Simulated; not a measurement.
# CdC2: what a guessed cell relaxes into, part 2 of 3

Aim: relax a trial structure of CdC2 and see where it ends.

DFT PBE, scalar-relativistic, plane waves, PAW. The steps go on from the part before.

## 4. Coarse relaxation, continued

The last step of the unfinished run is taken as the new start.

File input.yaml:

```yaml
crystal:
  lattice:
    - [3.2247099326, 0.0, 0.0]
    - [-1.6123549663, 2.7926807214, 0.0]
    - [0.0, 0.0, 24.9494236]
  atoms:
    - { symbol: Cd, position: [0.0, 0.0, 0.3469086771] }
    - { symbol: C, position: [0.3333333333, 0.6666666667, 0.2716991138] }
    - { symbol: C, position: [0.6666666667, 0.3333333333, 0.2716991138] }
  periodic: [true, true, false]
basis:
  ecutwfc: 420
kpoints:
  mp_grid: { grid: [6, 6, 1] }
hamiltonian:
  xc: pbe
scf:
  occupations: { method: gaussian, width: 0.1 }
  lower_state_search: "off"
output:
  forces: true
  stress: true
  eigenvalues: true
relax:
  adjacent_minimum: "off"
  f_tol: 0.04
  max_steps: 70
  cell: { stress_2d_tol: 0.16 }
```

Command:

```console
> dft run input.yaml --threads 1 --pin off --max-ram 2048MiB --backend cpu --events-out ev --progress --plain --runs-dir out
```

The program printed:

```text
Warning: crystal.periodic: the lattice vector that does not repeat stood 0.000° off the slab's normal, 24.949 Å along it as the deck builds it. The run solves the slab on a vector along the normal, 27.553 Å long, with every atom where it was (on the deck's vector they left 23.07 Å outside them, and the widest stretch free of ions among them is 1.88 Å). A fractional position that the run reports is one of the run's cell, which starts as this one, and not of the deck's: it goes into a deck with that cell's vectors. The slab on that cell runs as it stands in a deck that lists each atom with its symbol and moment, types crystal.periodic and leaves out crystal.checkpoint, crystal.saddle_side, crystal.structure_sha256, crystal.space_group, crystal.setting, crystal.reduce_to_primitive, crystal.supercell, crystal.defects and each atom's wyckoff. Where those keys changed the vectors of the plane, lay the indices of each lattice_plane and lattice_line anew on these rows. Along the normal they count this vector already. An outside_sphere can name other atoms there (type this run's as sites). In the order of the run's atom list the slab is: crystal.lattice: [[3.2247099326, 0.0, 0.0], [-1.6123549663, 2.7926807214, 0.0], [0.0, -0.0, 27.55287050708543]]; position: [0.0, 0.0, 0.3141295761999744]; position: [0.3333333332999999, 0.6666666666999999, 0.24602649949658065]; position: [0.6666666666999999, 0.3333333333, 0.24602649949658065];
Warning: RAYON_NUM_THREADS=1 ignored (pool sized by the plan → 1); use --threads N
crystal.periodic: the lattice vector that does not repeat stood 0.000° off the slab's normal, 24.949 Å along it as the deck builds it. The run solves the slab on a vector along the normal, 27.553 Å long, with every atom where it was (on the deck's vector they left 23.07 Å outside them, and the widest stretch free of ions among them is 1.88 Å). A fractional position that the run reports is one of the run's cell, which starts as this one, and not of the deck's: it goes into a deck with that cell's vectors. The slab on that cell runs as it stands in a deck that lists each atom with its symbol and moment, types crystal.periodic and leaves out crystal.checkpoint, crystal.saddle_side, crystal.structure_sha256, crystal.space_group, crystal.setting, crystal.reduce_to_primitive, crystal.supercell, crystal.defects and each atom's wyckoff. Where those keys changed the vectors of the plane, lay the indices of each lattice_plane and lattice_line anew on these rows. Along the normal they count this vector already. An outside_sphere can name other atoms there (type this run's as sites). In the order of the run's atom list the slab is: crystal.lattice: [[3.2247099326, 0.0, 0.0], [-1.6123549663, 2.7926807214, 0.0], [0.0, -0.0, 27.55287050708543]]; position: [0.0, 0.0, 0.3141295761999744]; position: [0.3333333332999999, 0.6666666666999999, 0.24602649949658065]; position: [0.6666666666999999, 0.3333333333, 0.24602649949658065];
[... 9 set-up lines as earlier in the session ...]
Crystal: 3 atoms, lattice volume = 248.130 Å³
Basis set: ecut = 420 eV, 4917 PW (Γ), exchange–correlation on 48×48×384 points (8 copies of the dense FFT grid, shifted against one another)
Bands: 18, of which v1, the nominal top of the filled ones, is band 14 counted from 1 (13 counted from 0)
[... 1 set-up line as earlier in the session ...]
Space group: P6mm (ITA 183), of the structure as read, at distance tolerance 6.3e-5 Å
k-points: 7 of 36
[... 8 set-up lines as earlier in the session ...]
SCF iter   1: F=—  HF=-8749.506781 eV  |F-HF|=—  |Δ(HF+E_count)|=         —  Δρ=6.30e-3  dr2=3.97e-1  ethr=1.77e-3  ⟨swp⟩=11.9  Hψ=971  notcnv=0
preconditioner: auto → LDOS  [insulator: Δε(μ)=0.374 eV  Ē_g=10.495 eV  σ=0.100 eV  W_gap=0.92  n_scr=16 (ndim 8)  ℏωp=10.5 eV  f_vac=0.782  D(μ)=1.45/eV (n_scr^D=8)  ε∞_Penn≈2.0  β→1.0]
SCF iter   2: F=—  HF=-8749.492409 eV  |F-HF|=—  |Δ(HF+E_count)|=   1.44e-2  Δρ=6.78e-3  dr2=3.93e-1  ethr=1.42e-3  ⟨swp⟩=3.3  Hψ=283  notcnv=0
SCF iter   3: F=—  HF=-8749.451920 eV  |F-HF|=—  |Δ(HF+E_count)|=   4.05e-2  Δρ=1.16e-3  dr2=7.73e-3  ethr=1.41e-3  ⟨swp⟩=3.4  Hψ=274  notcnv=0
SCF iter   4: F=—  HF=-8749.451607 eV  |F-HF|=—  |Δ(HF+E_count)|=   3.13e-4  Δρ=6.60e-4  dr2=1.09e-3  ethr=2.76e-5  ⟨swp⟩=3.0  Hψ=289  notcnv=0
SCF iter   5: F=—  HF=-8749.451588 eV  |F-HF|=—  |Δ(HF+E_count)|=   1.84e-5  Δρ=2.23e-4  dr2=3.18e-4  ethr=3.89e-6  ⟨swp⟩=3.3  Hψ=242  notcnv=0
SCF iter   6: F=—  HF=-8749.451663 eV  |F-HF|=—  |Δ(HF+E_count)|=   7.48e-5  Δρ=9.54e-5  dr2=8.35e-5  ethr=1.14e-6  ⟨swp⟩=2.0  Hψ=183  notcnv=0
SCF iter   7: F=—  HF=-8749.451694 eV  |F-HF|=—  |Δ(HF+E_count)|=   3.05e-5  Δρ=2.06e-5  dr2=3.42e-6  ethr=2.98e-7  ⟨swp⟩=2.4  Hψ=192  notcnv=0
SCF iter   8: F=—  HF=-8749.451696 eV  |F-HF|=—  |Δ(HF+E_count)|=   2.65e-6  Δρ=1.22e-5  dr2=4.90e-7  ethr=1.22e-8  ⟨swp⟩=3.7  Hψ=293  notcnv=0
SCF iter   9: F=—  HF=-8749.451697 eV  |F-HF|=—  |Δ(HF+E_count)|=   2.73e-7  Δρ=1.09e-5  dr2=2.05e-7  ethr=3.57e-10  ⟨swp⟩=12.3  Hψ=805  notcnv=0
SCF iter  10: F=-8749.451697 eV  HF=-8749.451697 eV  |F-HF|=3.49e-8  |Δ(HF+E_count)|=   4.14e-8  Δρ=1.33e-6  dr2=5.30e-9  ethr=3.57e-10  ⟨swp⟩=6.7  Hψ=555  notcnv=0
SCF 1 converged in 10 iterations: F = -8749.451697 eV  dr2 = 5.30e-9
relax step   1: F+E_penalty+E_count = -8749.45169654 eV  Δ(F+E_penalty+E_count) = +0.000e0 eV  max|allowed force component| = 1.760e0 eV/Å  Δτ_max = 0.0000 Å  P = -21.303 N/m  Ω = 248.130 Å³  fix = [c, alpha, beta]  reactions: c +0.000 N/m  (10 SCF iters, dr2 threshold 1.00e-7 eV, accepted)
Crystal: 3 atoms, lattice volume = 228.284 Å³
Basis set: ecut = 420 eV, 4461 PW (Γ), exchange–correlation on 48×48×384 points (8 copies of the dense FFT grid, shifted against one another)
[... 2 set-up lines as earlier in the session ...]
iter 1 solved again at ethr=8.86e-4 eV; its pass at ethr=3.10e-3 eV (dr2=2.48e-1 eV) is discarded
SCF iter   1: F=—  HF=-8750.935733 eV  |F-HF|=—  |Δ(HF+E_count)|=         —  Δρ=5.33e-3  dr2=2.33e-1  ethr=8.86e-4  ⟨swp⟩=1.3  Hψ=1044  notcnv=0
preconditioner: auto → LDOS  [insulator: Δε(μ)=0.593 eV  Ē_g=10.756 eV  σ=0.100 eV  W_gap=0.92  n_scr=16 (ndim 8)  ℏωp=11.0 eV  f_vac=0.770  D(μ)=1.45/eV (n_scr^D=8)  ε∞_Penn≈2.0  β→1.0]
SCF iter   2: F=—  HF=-8750.931767 eV  |F-HF|=—  |Δ(HF+E_count)|=   3.97e-3  Δρ=3.01e-3  dr2=1.87e-1  ethr=8.32e-4  ⟨swp⟩=4.1  Hψ=235  notcnv=0
SCF iter   3: F=—  HF=-8750.919850 eV  |F-HF|=—  |Δ(HF+E_count)|=   1.19e-2  Δρ=8.86e-4  dr2=9.81e-3  ethr=6.69e-4  ⟨swp⟩=3.1  Hψ=257  notcnv=0
SCF iter   4: F=—  HF=-8750.919637 eV  |F-HF|=—  |Δ(HF+E_count)|=   2.13e-4  Δρ=2.39e-4  dr2=2.84e-4  ethr=3.51e-5  ⟨swp⟩=2.3  Hψ=180  notcnv=0
SCF iter   5: F=—  HF=-8750.919728 eV  |F-HF|=—  |Δ(HF+E_count)|=   9.10e-5  Δρ=1.04e-4  dr2=4.41e-5  ethr=1.01e-6  ⟨swp⟩=3.1  Hψ=274  notcnv=0
SCF iter   6: F=—  HF=-8750.919725 eV  |F-HF|=—  |Δ(HF+E_count)|=   2.51e-6  Δρ=2.68e-5  dr2=3.30e-6  ethr=1.58e-7  ⟨swp⟩=3.0  Hψ=227  notcnv=0
SCF iter   7: F=-8750.919725 eV  HF=-8750.919725 eV  |F-HF|=2.11e-8  |Δ(HF+E_count)|=   3.31e-7  Δρ=6.86e-6  dr2=8.34e-8  ethr=1.07e-9  ⟨swp⟩=9.6  Hψ=885  notcnv=0
SCF 2 converged in 7 iterations: F = -8750.919725 eV  dr2 = 8.34e-8
relax step   2: F+E_penalty+E_count = -8750.91972549 eV  Δ(F+E_penalty+E_count) = -1.468e0 eV  max|allowed force component| = 1.054e0 eV/Å  Δτ_max = 0.1949 Å  P = -24.987 N/m  Ω = 228.284 Å³  energy of the carried Pulay correction = +5.049e-3 eV  fix = [c, alpha, beta]  reactions: c -0.000 N/m  (7 SCF iters, dr2 threshold 3.00e-7 eV, accepted)
Crystal: 3 atoms, lattice volume = 205.961 Å³
Basis set: ecut = 420 eV, 3981 PW (Γ), exchange–correlation on 48×48×384 points (8 copies of the dense FFT grid, shifted against one another)
iter 1 solved again at ethr=3.69e-4 eV; its pass at ethr=3.10e-3 eV (dr2=1.03e-1 eV) is discarded
SCF iter   1: F=—  HF=-8752.556182 eV  |F-HF|=—  |Δ(HF+E_count)|=         —  Δρ=6.72e-3  dr2=1.14e-1  ethr=3.69e-4  ⟨swp⟩=2.0  Hψ=1125  notcnv=0
preconditioner: auto → none  [insulator: Δε(μ)=0.496 eV  Ē_g=11.400 eV  σ=0.100 eV  W_gap=1.00  n_scr=16 (ndim 8)  ℏωp=11.6 eV  f_vac=0.765  D(μ)=0.02/eV (n_scr^D=0)  ε∞_Penn≈2.0]
SCF iter   2: F=—  HF=-8752.681931 eV  |F-HF|=—  |Δ(HF+E_count)|=   1.26e-1  Δρ=1.07e-2  dr2=3.36e0  ethr=3.69e-4  ⟨swp⟩=4.7  Hψ=350  notcnv=0  recentre
SCF iter   3: F=—  HF=-8752.556118 eV  |F-HF|=—  |Δ(HF+E_count)|=   1.26e-1  Δρ=5.98e-3  dr2=1.90e-1  ethr=3.69e-4  ⟨swp⟩=4.6  Hψ=343  notcnv=0
SCF iter   4: F=—  HF=-8752.543745 eV  |F-HF|=—  |Δ(HF+E_count)|=   1.24e-2  Δρ=4.85e-3  dr2=6.00e-2  ethr=3.69e-4  ⟨swp⟩=1.6  Hψ=202  notcnv=0
SCF iter   5: F=—  HF=-8752.534255 eV  |F-HF|=—  |Δ(HF+E_count)|=   9.49e-3  Δρ=2.41e-3  dr2=1.12e-2  ethr=2.14e-4  ⟨swp⟩=2.0  Hψ=161  notcnv=0
SCF iter   6: F=—  HF=-8752.535682 eV  |F-HF|=—  |Δ(HF+E_count)|=   1.43e-3  Δρ=1.18e-3  dr2=4.35e-3  ethr=4.00e-5  ⟨swp⟩=2.6  Hψ=225  notcnv=0
SCF iter   7: F=—  HF=-8752.535120 eV  |F-HF|=—  |Δ(HF+E_count)|=   5.62e-4  Δρ=9.26e-4  dr2=1.06e-2  ethr=1.55e-5  ⟨swp⟩=3.0  Hψ=247  notcnv=0  recentre
SCF iter   8: F=—  HF=-8752.534373 eV  |F-HF|=—  |Δ(HF+E_count)|=   7.47e-4  Δρ=1.60e-4  dr2=1.50e-4  ethr=1.55e-5  ⟨swp⟩=2.0  Hψ=150  notcnv=0
SCF iter   9: F=—  HF=-8752.534433 eV  |F-HF|=—  |Δ(HF+E_count)|=   5.99e-5  Δρ=4.77e-5  dr2=7.07e-6  ethr=5.37e-7  ⟨swp⟩=2.7  Hψ=236  notcnv=0
SCF iter  10: F=—  HF=-8752.534432 eV  |F-HF|=—  |Δ(HF+E_count)|=   7.69e-7  Δρ=1.72e-5  dr2=1.62e-6  ethr=2.52e-8  ⟨swp⟩=3.0  Hψ=276  notcnv=0
SCF iter  11: F=—  HF=-8752.534432 eV  |F-HF|=—  |Δ(HF+E_count)|=   6.10e-8  Δρ=1.06e-5  dr2=6.71e-7  ethr=5.80e-9  ⟨swp⟩=2.6  Hψ=217  notcnv=0
iter 12 did not close the SCF: its close was put off until two iterations running show no level that it waits for move by more than its bar (scf_convergence_deferred on its scf_iter line)
SCF iter  12: F=-8752.534432 eV  HF=-8752.534432 eV  |F-HF|=4.93e-8  |Δ(HF+E_count)|=   1.99e-8  Δρ=4.67e-6  dr2=7.41e-8  ethr=1.07e-9  ⟨swp⟩=11.9  Hψ=761  notcnv=0
iter 13 did not close the SCF: its close was put off until two iterations running show no level that it waits for move by more than its bar (scf_convergence_deferred on its scf_iter line)
SCF iter  13: F=-8752.534432 eV  HF=-8752.534432 eV  |F-HF|=2.12e-9  |Δ(HF+E_count)|=   1.17e-9  Δρ=1.38e-6  dr2=6.59e-9  ethr=2.65e-10  ⟨swp⟩=3.3  Hψ=451  notcnv=0
SCF iter  14: F=-8752.534432 eV  HF=-8752.534432 eV  |F-HF|=1.15e-10  |Δ(HF+E_count)|=  9.84e-10  Δρ=4.03e-7  dr2=1.14e-9  ethr=2.35e-11  ⟨swp⟩=2.4  Hψ=403  notcnv=0
SCF 3 converged in 14 iterations: F = -8752.534432 eV  dr2 = 1.14e-9
relax step   3: F+E_penalty+E_count = -8752.53443208 eV  Δ(F+E_penalty+E_count) = -1.615e0 eV  max|allowed force component| = 1.406e0 eV/Å  Δτ_max = 0.1414 Å  P = -26.639 N/m  Ω = 205.961 Å³  energy of the carried Pulay correction = +1.126e-2 eV  fix = [c, alpha, beta]  reactions: c -0.000 N/m  (14 SCF iters, dr2 threshold 3.00e-7 eV, accepted)
[... 16 lines left out ...]
relax step   4: F+E_penalty+E_count = -8754.00155125 eV  Δ(F+E_penalty+E_count) = -1.467e0 eV  max|allowed force component| = 9.529e-1 eV/Å  Δτ_max = 0.1604 Å  P = -20.326 N/m  Ω = 184.898 Å³  energy of the carried Pulay correction = +1.770e-2 eV  fix = [c, alpha, beta]  reactions: c -0.000 N/m  (9 SCF iters, dr2 threshold 3.00e-7 eV, accepted)
[... 16 lines left out ...]
relax step   5: F+E_penalty+E_count = -8754.85125715 eV  Δ(F+E_penalty+E_count) = -8.497e-1 eV  max|allowed force component| = 8.146e-1 eV/Å  Δτ_max = 0.1616 Å  P = -3.581 N/m  Ω = 164.679 Å³  energy of the carried Pulay correction = +2.451e-2 eV  fix = [c, alpha, beta]  reactions: c -0.000 N/m  (10 SCF iters, dr2 threshold 3.00e-7 eV, accepted)
Crystal: 3 atoms, lattice volume = 161.116 Å³
Basis set: ecut = 420 eV, 3219 PW (Γ), exchange–correlation on 48×48×384 points (8 copies of the dense FFT grid, shifted against one another)
iter 1 solved again at ethr=7.92e-4 eV; its pass at ethr=3.10e-3 eV (dr2=2.22e-1 eV) is discarded
SCF iter   1: F=—  HF=-8755.056292 eV  |F-HF|=—  |Δ(HF+E_count)|=         —  Δρ=9.65e-3  dr2=2.23e-1  ethr=7.92e-4  ⟨swp⟩=2.1  Hψ=1211  notcnv=0
preconditioner: auto → LDOS  [insulator: Δε(μ)=0.630 eV  Ē_g=13.061 eV  σ=0.100 eV  W_gap=0.67  n_scr=16 (ndim 8)  ℏωp=13.1 eV  f_vac=0.738  D(μ)=0.86/eV (n_scr^D=8)  ε∞_Penn≈2.0  β→1.0]
SCF iter   2: F=—  HF=-8755.050511 eV  |F-HF|=—  |Δ(HF+E_count)|=   5.78e-3  Δρ=5.47e-3  dr2=2.05e-1  ethr=7.92e-4  ⟨swp⟩=3.4  Hψ=310  notcnv=0
SCF iter   3: F=—  HF=-8755.013222 eV  |F-HF|=—  |Δ(HF+E_count)|=   3.73e-2  Δρ=1.36e-3  dr2=2.66e-2  ethr=7.31e-4  ⟨swp⟩=3.1  Hψ=273  notcnv=0
SCF iter   4: F=—  HF=-8755.010814 eV  |F-HF|=—  |Δ(HF+E_count)|=   2.41e-3  Δρ=7.57e-4  dr2=4.97e-3  ethr=9.49e-5  ⟨swp⟩=2.6  Hψ=224  notcnv=0
SCF iter   5: F=—  HF=-8755.010207 eV  |F-HF|=—  |Δ(HF+E_count)|=   6.07e-4  Δρ=1.92e-4  dr2=7.95e-5  ethr=1.77e-5  ⟨swp⟩=2.9  Hψ=194  notcnv=0
SCF iter   6: F=—  HF=-8755.010265 eV  |F-HF|=—  |Δ(HF+E_count)|=   5.82e-5  Δρ=8.93e-5  dr2=4.10e-5  ethr=2.84e-7  ⟨swp⟩=3.1  Hψ=254  notcnv=0
SCF iter   7: F=—  HF=-8755.010274 eV  |F-HF|=—  |Δ(HF+E_count)|=   8.37e-6  Δρ=7.35e-5  dr2=1.30e-5  ethr=1.46e-7  ⟨swp⟩=2.6  Hψ=222  notcnv=0
SCF iter   8: F=—  HF=-8755.010271 eV  |F-HF|=—  |Δ(HF+E_count)|=   2.82e-6  Δρ=1.90e-5  dr2=1.92e-6  ethr=4.65e-8  ⟨swp⟩=2.7  Hψ=215  notcnv=0
SCF iter   9: F=-8755.010271 eV  HF=-8755.010271 eV  |F-HF|=1.13e-7  |Δ(HF+E_count)|=   3.29e-7  Δρ=5.15e-6  dr2=8.26e-8  ethr=1.07e-9  ⟨swp⟩=9.0  Hψ=876  notcnv=0
SCF 6 converged in 9 iterations: F = -8755.010271 eV  dr2 = 8.26e-8
relax step   6: F+E_penalty+E_count = -8755.01027117 eV  Δ(F+E_penalty+E_count) = -1.590e-1 eV  max|allowed force component| = 2.926e-1 eV/Å  Δτ_max = 0.2000 Å  P = +1.564 N/m  Ω = 161.116 Å³  energy of the carried Pulay correction = +2.578e-2 eV  fix = [c, alpha, beta]  reactions: c +0.000 N/m  (9 SCF iters, dr2 threshold 3.00e-7 eV, accepted)
Step failed. What follows is not a result of the run: it is the report of the last solve that finished, which converged after 9 SCF iterations.
Free energy (F): -8755.010271 eV
Harris-Foulkes:  -8755.010271 eV  (|F-HF|=1.13e-7)
Internal energy: -8755.004199 eV  (E = F + TS)
E sigma→0 (E₀):  -8755.007235 eV
Entropy (-TS):   -0.006072 eV (-2.024 meV/atom)
Fermi energy:    -4.239847 eV
--- Per-component energies (eV) ---
  E_band       = -868.296232
  E_kinetic    = 683.255874
  E_local      = -66725.548274  (includes V_loc(G=0)·N_el)
  E_nonlocal   = 83.659175
  E_hartree    = 32990.132902
  E_xc         = -273.162048
  E_vxc        = -341.220981  (∫ρ·V_xc dr)
  E_paw        = -4278.693735  (= ΣΔE_a)
  E_vpaw       = -548.682718  (= ΣTr[D̂ρ^β])
  E_aug_tail   = 0.000009  (compensation charges beyond the density's cutoff)
  E_ewald      = 28765.351897
  E_smearing   = -0.006072  (= −TS)
  E_closure    = 0.000000  (closes the sum)
  Σ components = -8755.010271   (vs F -8755.010271, Δ=0.00e0)
--- Forces (eV/Å), atoms counted from 1 ---
  atom   1  Cd    -0.00000000    -0.00000000     0.29266400
  atom   2  C     -0.00000000    -0.00000000    -0.14619572
  atom   3  C      0.00000000     0.00000000    -0.14619572
  max |Σ_I F_I| component: 2.73e-4 eV/Å
--- 2D stress c σ (N/m, compression-positive) ---
        1.405080      -0.000000       0.000000
       -0.000000       1.405080       0.000000
        0.000000       0.000000       0.000000
  P = ½ c Tr σ = 1.4051 N/m
--- Band table (eV; the first three rows and the last of 7) ---
  k-point 0: bands = ["-106.9756", "-68.0588", "-67.8670", "-67.8670", "-22.4923", "-14.8382", "-13.3894", "-13.3894", "-12.0033", "-12.0033", "-11.8468", "-10.2323", "-7.2150", "-7.2150", "-4.8639", "-0.8366", "0.0730", "0.5679"]
  k-point 1: bands = ["-106.9675", "-68.0506", "-67.9357", "-67.8840", "-21.8963", "-14.3339", "-13.5176", "-12.8872", "-12.6085", "-12.0959", "-11.1600", "-9.5773", "-9.3829", "-8.1828", "-3.6895", "0.0021", "0.8734", "1.4006"]
  k-point 2: bands = ["-106.9514", "-68.0719", "-68.0341", "-67.9181", "-20.1464", "-14.6633", "-13.5123", "-13.3435", "-12.6535", "-12.2772", "-11.7680", "-9.5848", "-8.8412", "-7.4352", "-0.9537", "0.0708", "2.0618", "2.4615"]
  k-point 6: bands = ["-106.9393", "-68.0590", "-68.0590", "-68.0218", "-16.3062", "-16.3062", "-13.6515", "-13.2740", "-13.2740", "-13.1583", "-13.1583", "-12.3466", "-4.3296", "-4.3296", "0.2311", "0.2311", "0.7353", "3.7818"]
  the weakly bound empty levels are not read free of the cell's end (walk_step)
End of that report.
Error: this geometry's ions and any external_charges that add to its thickness leave 10.34 Å inside the cut of a slab, less than keeps its energies, forces and levels apart from the length of the vector that does not repeat. The run stands on 27.6 Å: of a walk, start a new run from the last geometry that it wrote, on the cell written with it and without its state (checkpoint.read): that run sets the vector longer where half of it is under 11.4 Å longer than that thickness; else type it 30.8 Å high, and each fraction along it times the written length over the new; of a band, list its images (neb.initial_path)
```

It took 27 s on 1 thread of Arm Neoverse V1, shared host; peak memory 0.39 GiB.

The program stopped on an error.

## 5. Coarse relaxation, continued

The last step of the unfinished run is taken as the new start.

File input.yaml:

```yaml
crystal:
  lattice:
    - [2.5984892985, 0.0, 0.0]
    - [-1.2992446493, 2.250357744, 0.0]
    - [0.0, 0.0, 27.5528705071]
  atoms:
    - { symbol: Cd, position: [0.0, 1.0, 0.3452815956] }
    - { symbol: C, position: [0.3333333333, 0.6666666667, 0.2304504898] }
    - { symbol: C, position: [0.6666666667, 0.3333333333, 0.2304504898] }
  periodic: [true, true, false]
basis:
  ecutwfc: 420
kpoints:
  mp_grid: { grid: [6, 6, 1] }
hamiltonian:
  xc: pbe
scf:
  occupations: { method: gaussian, width: 0.1 }
  lower_state_search: "off"
output:
  forces: true
  stress: true
  eigenvalues: true
relax:
  adjacent_minimum: "off"
  f_tol: 0.04
  max_steps: 70
  cell: { stress_2d_tol: 0.16 }
```

Command:

```console
> dft run input.yaml --threads 1 --pin off --max-ram 2048MiB --backend cpu --events-out ev --progress --plain --runs-dir out
```

The program printed, shortened:

```text
[...]
relax step   8: F+E_penalty+E_count = -8755.08014454 eV  Δ(F+E_penalty+E_count) = -2.093e-4 eV  max|allowed force component| = 9.402e-4 eV/Å  Δτ_max = 0.0000 Å  P = +0.009 N/m  Ω = 176.741 Å³  fix = [c, alpha, beta]  reactions: c +0.000 N/m  stress off target by 9.02e-3 N/m on what of the [...]
SCF converged after 5 iterations
Free energy (F): -8755.080145 eV
[...]
E sigma→0 (E₀):  -8755.075254 eV
[...]
  cell:  # Å, volume = 176.7405 Å³
    - [2.6026672168754135, 2.8913938795799902e-11, 0.0]
    - [-1.301333608462747, 2.2539759273965942, 0.0]
    - [0.0, 0.0, 30.127853176589]
  atoms:
    - { symbol: Cd, position: [1.1102230246251565e-16, 0.9999999999999999, 0.3372180960608668] }
    - { symbol: C, position: [0.3333333333333334, 0.6666666666666666, 0.20003062850693204] }
    - { symbol: C, position: [0.6666666666666669, 0.3333333333333333, 0.20003062850693204] }
```

Wall time 27 s (1 thread of Arm Neoverse V1, shared host); peak memory 0.35 GiB.

## 6. Spin check on a coarse mesh

File input.yaml:

```yaml
crystal:
  lattice:
    - [2.6026672169, 0.0, 0.0]
    - [-1.3013336085, 2.2539759274, 0.0]
    - [0.0, 0.0, 30.1278531766]
  atoms:
    - { symbol: Cd, position: [0.0, 1.0, 0.3372180961] }
    - { symbol: C, position: [0.3333333333, 0.6666666667, 0.2000306285], spin: 1.0 }
    - { symbol: C, position: [0.6666666667, 0.3333333333, 0.2000306285], spin: 1.0 }
  periodic: [true, true, false]
basis:
  ecutwfc: 420
kpoints:
  mp_grid: { grid: [6, 6, 1] }
hamiltonian:
  xc: pbe
scf:
  occupations: { method: gaussian, width: 0.1 }
  lower_state_search: "off"
output:
  forces: true
  stress: true
  eigenvalues: true
  populations: true
magnetization:
  spin_polarized: true
```

Command:

```console
> dft run input.yaml --threads 1 --pin off --max-ram 2048MiB --backend cpu --events-out ev --progress --plain --runs-dir out
```

The program printed, shortened:

```text
[...]
SCF converged after 29 iterations
Magnetization: 0.0189 μB (14.0095 up, 13.9905 down)
Absolute magnetization: 0.0196 μB (∫|ρ↑−ρ↓|, with the PAW one-centre terms)
Spin contamination: 0.0000 ħ² per cell (⟨S²⟩ above its minimum at these occupations)
Per-site moments (μB) at R_I (Å): [(6.442591438579114e-5, 1.0736002269635472), (0.0037961248033885624, 0.6198433800394473), (0.0037961248033885884, 0.6198433800394473)]
[...]
       -0.000000       0.008843       0.000000
        0.000000       0.000000       0.000000
  P = ½ c Tr σ = 0.0088 N/m
--- Band table (eV; the first three rows and the last of 14) ---
[... band rows left out ...]
[...]
  ° read free of the cell's end (the report's vacuum.weakly_bound_levels)
--- Löwdin populations: 3 sites ---
  site symbol       q [e]    m [muB]
     0     Cd     19.4590     0.0000
     1      C      3.9774     0.0091
     2      C      3.9774     0.0091
  spilling = 0.020936 (of n_electrons = 28.000000)
```

Wall time 15 s (1 thread of Arm Neoverse V1, shared host); peak memory 0.37 GiB.

By site:

| atom | Löwdin electrons |
| --- | --- |
| Cd1 | 19.46 |
| C2 | 3.98 |
| C3 | 3.98 |

The Löwdin counts miss 0.59 of the 28 electrons, which the atomic orbitals do not span, so they are no charges.

The same cell is solved with trial moments on C. The largest site moment that stays is 0.00 μB and the cell's total 0.02 μB. The workflow keeps spin only above 0.25 μB on a site, so the next run goes without spin.

(Continued in part 3 of 3.)
